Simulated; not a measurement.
This script for the program, Python API starts 3 runs on C3H6SSi, SMILES C#C[SiH2]SC. What input does the engine get in each?

`ip_c3h6ssi.py`:
```python
"""Vertical ionisation energy and electron affinity of C3H6SSi."""

import dft
from ase import Atoms


def single_point(molecule, charge=0, unpaired=0):
    calc = molecule.calculation().basis(gaussian="def2-SVPD").functional("PBE0", dispersion="d3bj")
    if charge:
        calc = calc.charge(charge)
    if unpaired:
        calc = calc.spin("collinear", total=unpaired)
    report = calc.run().report
    if report["published_state_doubts"]:
        print("  doubts:", report["published_state_doubts"])
    return report["free_energy_ev"]

atoms = Atoms(["C", "C", "Si", "S", "C", "H", "H", "H", "H", "H", "H"], positions=[
    [3.3607, 0.0943, 0.9257],
    [2.2864, 0.184, 0.3957],
    [0.6142, 0.3194, -0.4209],
    [-0.8515, -0.5854, 0.8619],
    [-2.3866, -0.3719, -0.0619],
    [4.311, 0.0114, 1.4015],
    [0.2252, 1.7353, -0.6361],
    [0.5845, -0.3897, -1.7243],
    [-3.2127, -0.8042, 0.5095],
    [-2.5985, 0.6889, -0.2234],
    [-2.3328, -0.8821, -1.0279],
])
c3h6ssi = dft.Crystal.molecule_from_ase(atoms)

# total-energy differences at one geometry
parent = single_point(c3h6ssi, 0, 0)
cation = single_point(c3h6ssi, 1, 1)
print(f"E(N)   = {parent:.5f} eV")
print(f"E(N-1) = {cation:.5f} eV  (1 unpaired)")
print(f"vertical ionisation energy {cation - parent:.3f} eV")
anion = single_point(c3h6ssi, -1, 1)
print(f"E(N+1) = {anion:.5f} eV  (1 unpaired)")
print(f"vertical electron affinity {parent - anion:.3f} eV" + ("" if anion < parent else " (unbound in this basis)"))
print(f"fundamental gap IP - EA = {cation + anion - 2 * parent:.3f} eV")
```

Run 1:
```yaml
crystal:
  periodic: [false, false, false]
  atoms:
    - { symbol: C, position_ang: [3.3607, 0.0943, 0.9257] }
    - { symbol: C, position_ang: [2.2864, 0.184, 0.3957] }
    - { symbol: Si, position_ang: [0.6142, 0.3194, -0.4209] }
    - { symbol: S, position_ang: [-0.8515, -0.5854, 0.8619] }
    - { symbol: C, position_ang: [-2.3866, -0.3719, -0.0619] }
    - { symbol: H, position_ang: [4.311, 0.0114, 1.4015] }
    - { symbol: H, position_ang: [0.2252, 1.7353, -0.6361] }
    - { symbol: H, position_ang: [0.5845, -0.3897, -1.7243] }
    - { symbol: H, position_ang: [-3.2127, -0.8042, 0.5095] }
    - { symbol: H, position_ang: [-2.5985, 0.6889, -0.2234] }
    - { symbol: H, position_ang: [-2.3328, -0.8821, -1.0279] }
basis:
  gaussian:
    orbitals: def2-SVPD
hamiltonian:
  xc: pbe0
  dispersion: d3bj
```

Run 2, against run 1:
```diff
+magnetization:
+  spin_polarized: true
+  initial_magnetization: 1.0
+total_charge: 1.0
```

Run 3, against run 1:
```diff
+magnetization:
+  spin_polarized: true
+  initial_magnetization: 1.0
+total_charge: -1.0
```

```console
$ python ip_c3h6ssi.py
E(N)   = -21901.77339 eV
E(N-1) = -21892.83310 eV  (1 unpaired)
vertical ionisation energy 8.940 eV
E(N+1) = -21900.74227 eV  (1 unpaired)
vertical electron affinity -1.031 eV (unbound in this basis)
fundamental gap IP - EA = 9.971 eV
```

At this unrelaxed geometry removing an electron costs 8.94 eV and an added one is unbound in this basis (by 1.03 eV).

What to keep in mind:
- Total energies depend on the basis set; only differences at equal settings carry meaning.
- The geometry is a force-field or estimated start, not a minimum of this method, and the basis set is short of its limit. All parts are taken at fixed geometry, without zero-point energy. At an unrelaxed start these energies can be a whole eV from those at the minimum, and a small affinity can change sign.
- A negative electron affinity means that the anion is unbound here; its size hangs on the basis and tends to about zero as the basis grows, and so does its part in any gap built on it.
- Wall time of the script: 69 s on 1 thread of Arm Neoverse V1, with other jobs on the host, peak memory 0.65 GiB.
